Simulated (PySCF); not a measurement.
# C₆H₆F+: a tour of settings, part 2 of 2

PySCF 2.14.0. Atoms count from 0. Earlier steps stand in the parts before.

## 6. Indirect couplings: mPW1PW91/pcseg-1

What the job is given:

```
{"job": {"kind": "j", "xc": "mPW1PW91", "basis": "pcseg-1", "grid": 3, "scf": {"aux": "def2-qzvpp-jkfit"}}, "charge": 1, "multiplicity": 1}
C     -3.539258     0.445763     0.620643
C     -2.451780    -0.005327     0.346091
C     -1.218075    -0.570711     0.026271
F     -1.195231    -1.865400    -0.153384
C     -0.045555     0.166061    -0.105591
C      1.160748    -0.419187    -0.424928
C      2.401598     0.302197    -0.573688
H     -4.482104     0.856608     0.862220
H     -0.114426     1.233897     0.053326
H      1.190460    -1.494617    -0.577370
H      2.308544     1.372246    -0.409447
H      3.156533    -0.123807     0.098203
H      2.824158     0.102764    -1.565993
```

Method: mPW1PW91/pcseg-1 indirect spin-spin coupling, non-relativistic, gas phase.

Log:

```text
final grid: 157824 points
cycle   1  E = -331.4761158419  dE =  1.357e+00  |g| = 5.557e-01  |ddm| = 3.926e+00
cycle   2  E = -331.3745857083  dE =  1.015e-01  |g| = 8.815e-01  |ddm| = 1.299e+00
cycle   3  E = -331.5381673459  dE = -1.636e-01  |g| = 1.839e-01  |ddm| = 8.106e-01
cycle   4  E = -331.5459525730  dE = -7.785e-03  |g| = 6.906e-02  |ddm| = 1.953e-01
cycle   5  E = -331.5470866145  dE = -1.134e-03  |g| = 1.646e-02  |ddm| = 5.898e-02
cycle   6  E = -331.5471384601  dE = -5.185e-05  |g| = 5.204e-03  |ddm| = 1.912e-02
cycle   7  E = -331.5471457398  dE = -7.280e-06  |g| = 1.402e-03  |ddm| = 6.636e-03
cycle   8  E = -331.5471463544  dE = -6.146e-07  |g| = 3.233e-04  |ddm| = 1.872e-03
cycle   9  E = -331.5471463775  dE = -2.305e-08  |g| = 1.601e-04  |ddm| = 4.921e-04
cycle  10  E = -331.5471463838  dE = -6.353e-09  |g| = 1.798e-05  |ddm| = 1.748e-04
cycle  11  E = -331.5471463840  dE = -1.406e-10  |g| = 8.849e-06  |ddm| = 3.516e-05
converged SCF energy = -331.5471463840

Indirect spin-spin couplings (Hz)
  i      j    bonds     total        FC       PSO       DSO        SD
  0 C    1 C    1    193.871   188.527     5.244     0.100         -
  0 C    2 C    2     13.086    10.904     2.302    -0.119         -
  0 C    3 F    3      5.640    18.791   -11.077    -0.340    -1.734
  0 C    4 C    3      2.762     2.863    -0.031    -0.070         -
  0 C    5 C    4      4.915     4.980     0.004    -0.069         -
  0 C    6 C    5     -0.878    -0.944     0.111    -0.045         -
  0 C    7 H    1    260.023   263.428    -3.747     0.342         -
  0 C    9 H    5     -2.213    -2.107     0.170    -0.276         -
  0 C   11 H    6      5.383     5.426     0.136    -0.178         -
  0 C   12 H    6      5.387     5.430     0.135    -0.178         -
  1 C    2 C    1    130.361   134.527    -4.470     0.305         -
  1 C    3 F    2     17.695    25.086    -8.981    -0.081     1.671
  1 C    4 C    2      7.789     7.830    -0.048     0.006         -
  1 C    5 C    3     -0.044    -0.344     0.364    -0.064         -
  1 C    6 C    4      0.961     0.941     0.064    -0.044         -
  1 C    7 H    2     34.354    30.915     4.588    -1.149         -
  1 C    8 H    3      1.429     1.376    -0.098     0.150         -
  1 C    9 H    4      1.174     1.200     0.243    -0.270         -
  1 C   11 H    5     -4.394    -4.339     0.127    -0.183         -
  1 C   12 H    5     -4.400    -4.345     0.127    -0.182         -
  2 C    3 F    1   -302.307  -228.181   -66.799     0.937    -8.263
  2 C    4 C    1     84.587    90.925    -6.631     0.294         -
  2 C    5 C    2      4.542     3.176     1.361     0.004         -
  2 C    6 C    3      3.851     3.336     0.573    -0.058         -
  2 C    7 H    3      4.145     4.164     0.413    -0.432         -
  2 C    8 H    2      7.667     8.733    -0.942    -0.124         -
  2 C    9 H    3      2.155     2.206    -0.114     0.063         -
  2 C   11 H    4      4.773     4.829     0.165    -0.221         -
  2 C   12 H    4      4.775     4.831     0.165    -0.221         -
  3 F    4 C    2      3.695    21.873   -19.644    -0.167     1.633
  3 F    5 C    3     22.009    10.454     1.145     0.046    10.365
  3 F    6 C    4     -1.594    -1.969    -0.187    -0.207     0.768
  3 F    7 H    4    -12.683    -8.360    -2.929    -1.264    -0.130
  3 F    8 H    3     12.692    18.542    -3.803    -2.256     0.210
  3 F    9 H    4     -3.291    -3.393    -0.861     1.264    -0.302
  3 F   11 H    5      8.736     9.240     0.226    -0.633    -0.097
  3 F   12 H    5      8.752     9.249     0.227    -0.633    -0.091
  4 C    5 C    1     73.020    80.721    -7.912     0.211         -
  4 C    6 C    2      2.257     2.673    -0.387    -0.029         -
  4 C    7 H    4     -1.027    -0.820     0.062    -0.269         -
  4 C    8 H    1    172.143   171.335    -0.132     0.940         -
  4 C    9 H    2     -0.762     0.616    -1.076    -0.302         -
  4 C   10 H    3      5.132     5.373    -0.330     0.089         -
  4 C   11 H    3      4.737     4.929     0.141    -0.333         -
  4 C   12 H    3      4.736     4.928     0.141    -0.333         -
  5 C    6 C    1     53.170    57.430    -4.425     0.165         -
  5 C    7 H    5     -2.622    -2.560     0.172    -0.234         -
  5 C    8 H    2     -2.981    -1.337    -1.265    -0.378         -
  5 C    9 H    1    162.855   163.605    -1.520     0.771         -
  5 C   10 H    2     -4.238    -3.155    -0.784    -0.300         -
  5 C   11 H    2     -7.067    -6.692    -0.161    -0.214         -
  5 C   12 H    2     -7.085    -6.712    -0.160    -0.213         -
  6 C    7 H    6      0.545     0.576     0.129    -0.160         -
  6 C    8 H    3      3.891     4.058    -0.143    -0.024         -
  6 C    9 H    2     -0.067     0.603    -0.307    -0.363         -
  6 C   10 H    1    149.014   147.808     0.602     0.604         -
  6 C   11 H    1    138.007   136.528     0.879     0.600         -
  6 C   12 H    1    137.917   136.436     0.881     0.600         -
  7 H    8 H    5     -0.340    -0.010     0.370    -0.701         -
  7 H    9 H    6      0.771     1.146     0.565    -0.940         -
  7 H   10 H    7     -0.155     0.021     0.276    -0.452         -
  7 H   11 H    7     -3.165    -2.927     0.391    -0.630         -
  7 H   12 H    7     -3.169    -2.931     0.391    -0.629         -
  8 H    9 H    3      9.667    11.097     1.619    -3.049         -
  8 H   11 H    4     -1.724    -1.321     0.805    -1.207         -
  8 H   12 H    4     -1.728    -1.325     0.804    -1.206         -
  9 H   10 H    3     10.702    11.939     1.771    -3.008         -
  9 H   11 H    3      3.833     3.984     0.486    -0.637         -
  9 H   12 H    3      3.831     3.981     0.485    -0.636         -
 10 H   11 H    2    -12.138   -11.448     2.232    -2.922         -
 10 H   12 H    2    -12.145   -11.455     2.232    -2.921         -
 11 H   12 H    2    -32.287   -31.950     1.951    -2.288         -
```

It took 19 s on 1 thread of Arm Neoverse V1, shared host; peak memory 0.61 GiB.

The run ended normally, but its values are not to be used for the molecule: the state lies near a triplet instability (lowest triplet Hessian root 0.050 Eh), which can inflate the couplings, so they are set aside. Its HOMO lies at -13.52 eV, against -13.47 eV in step 2 (PBE0/pcSseg-1), a different level, so the two don't compare directly.

## 7. Run by run: NMR shifts

Shifts (ppm) of some atoms, chosen among heavy atoms and hydrogens apart, with basis size and wall time:

```
          run     C2     C0     C4    C1    C6     H9    H7  functions   time
PBE0/pcSseg-1  184.3  151.3  136.2  86.4  36.2  10.06  6.53        149   16 s
   HF/cc-pVDZ  190.6  145.5  121.6  58.5  26.1  10.59  6.89        128  4.8 s
```

## 8. Summary of results

This closing draws on all 2 parts.

| quantity | value |
| --- | --- |
| 13C shifts against TMS (PBE0/pcSseg-1) | 223.9, 184.3, 151.3, 136.2, 86.4, 36.2 ppm |
| 1H shifts against TMS (PBE0/pcSseg-1, means over atoms taken as alike) | 10.06, 7.53, 6.53, 3.66 ppm |
| 19F shifts against CFCl3 (PBE0/pcSseg-1) | 40.5 ppm |
| lowest singlet (PBE0/def2-SVPD) | 3.43 eV (361 nm), f = 0.000 |
| brightest single state of those computed | state 2, 4.29 eV, f = 0.663 |
| lowest triplet | 2.29 eV |
| range of the shift of C1 | 58.5 to 86.4 ppm |
| property runs in this session | 5, of which 0 failed and 2 gave unsound results |

Single values in the summary come from the first sound run of each kind (PBE0/pcSseg-1; PBE0/def2-SVPD), which need not be the best level. C5 (carbocation centre) lies farthest downfield among carbon, at 223.9 ppm; the empty p orbital gives low-energy magnetic excitations and strong deshielding. At PBE0/pcSseg-1: Shielding is most anisotropic at F3 (span 496 ppm, paramagnetic term -342 ppm). The first singlet state (HOMO−1→LUMO 0.99) lies at 3.43 eV and is dark; of the 6 states computed, the strongest absorption comes from state 2 at 4.29 eV. The lowest triplet lies 1.14 eV below the lowest singlet (triplets in Tamm-Dancoff, singlets in full TDDFT). Across the 2 runs the shift of C1 moves most, between 58.5 (HF/cc-pVDZ) and 86.4 ppm (PBE0/pcSseg-1).
